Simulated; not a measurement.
Debugging the interaction energy of a dimer with the counterpoise correction of BBrH₄Si, SMILES B[SiH2]Br (the Python package of the program (0.2.0)).

The script, `run_dimer.py`:
```python
# -*- coding: utf-8 -*-
import logging
import sys

import dft as az

logging.basicConfig(stream=sys.stdout, format="%(name)s: %(message)s")
log = logging.getLogger("run")
log.setLevel(logging.INFO)

FIRST = [
    ("B", (-0.9333, 0.1, -0.669)),
    ("Si", (0.6109, 0.0815, 0.4183)),
    ("Br", (0.9708, -2.0401, 1.0495)),
    ("H", (-1.5043, -0.8373, -0.9147)),
    ("H", (-1.3544, 1.1679, -1.1377)),
    ("H", (0.4222, 0.9456, 1.6055)),
    ("H", (1.7884, 0.5823, -0.352)),
]
SECOND = [
    ("B", (2.9027, 4.5624, -2.2219)),
    ("Si", (2.0915, 2.9544, -2.7905)),
    ("Br", (-0.1152, 3.1471, -2.4409)),
    ("H", (2.3061, 5.4193, -1.8039)),
    ("H", (4.1323, 4.7028, -2.2985)),
    ("H", (2.6327, 1.8024, -2.0344)),
    ("H", (2.3516, 2.7332, -4.2446)),
]

def energy(atoms, ghosts=()):
    molecule = az.Crystal.molecule()
    for symbol, xyz in atoms:
        molecule = molecule.atom(symbol, xyz)
    calc = (
        molecule.calculation()
        .basis(gaussian="def2-SVP")
        .functional("hf")
        .hubbard("B", "p", u_eff=4.0)
    )
    deck = calc.input()
    if ghosts:
        deck = deck.set(az.key.basis.gaussian.ghost_atoms, [{"symbol": s, "position_ang": list(xyz)} for s, xyz in ghosts])
    return az.Session.from_dict(deck).plan().execute().report["free_energy_ev"]


def main():
    both = energy(FIRST + SECOND)
    alone = energy(FIRST) + energy(SECOND)
    ghosted = energy(FIRST, SECOND) + energy(SECOND, FIRST)
    log.info(f"dimer {both:.6f} eV")
    log.info(f"interaction, uncorrected   {23.060548 * (both - alone):8.3f} kcal/mol")
    log.info(f"interaction, counterpoise  {23.060548 * (both - ghosted):8.3f} kcal/mol")
    log.info(f"basis-set superposition    {23.060548 * (alone - ghosted):8.3f} kcal/mol")


if __name__ == "__main__":
    main()
```

Running `python run_dimer.py` prints:
```text
Traceback (most recent call last):
  File "run_dimer.py", line 57, in <module>
    main()
    ~~~~^^
  File "run_dimer.py", line 47, in main
    both = energy(FIRST + SECOND)
  File "run_dimer.py", line 43, in energy
    return az.Session.from_dict(deck).plan().execute().report["free_energy_ev"]
           ~~~~~~~~~~~~~~~~~~~~^^^^^^
  ...
dft.RefusalError: invalid value for `basis.gaussian`: such a run doesn't read hamiltonian.hubbard; remove what it names
```
(Library frames cut from the traceback.)

Find the fault and give the corrected script.

The fault: a Hubbard U isn't read in a Gaussian basis. The change:

```diff
--- before
+++ after
@@ -37,3 +37,2 @@
         .functional("hf")
-        .hubbard("B", "p", u_eff=4.0)
     )
```

After the fix:

`python run_dimer.py` gives:
```text
run: dimer -157169.140748 eV
run: interaction, uncorrected      4.899 kcal/mol
run: interaction, counterpoise     5.532 kcal/mol
run: basis-set superposition       0.634 kcal/mol
```

Total energies depend on the basis set; only differences at equal settings carry meaning. The dimer is a generated trial pose of unrelaxed monomers, not a minimum, so the figure is no binding energy, and the basis set is small. Hartree-Fock leaves correlation out, so bond, atomisation and ionisation energies come out well too low. This level lacks the dispersion part of the attraction (electrostatics and induction are there), which can decide the sign where the interaction is weak. Hardware and time: 27 s on 1 thread of AMD EPYC 7R43 64-Core Processor (Zen 3) (shared host), peak memory 0.52 GiB.

(A comment or docstring line of the script was reworded after the run, the code is as it ran; lines on the test bed's own set-up are left out of the output.)
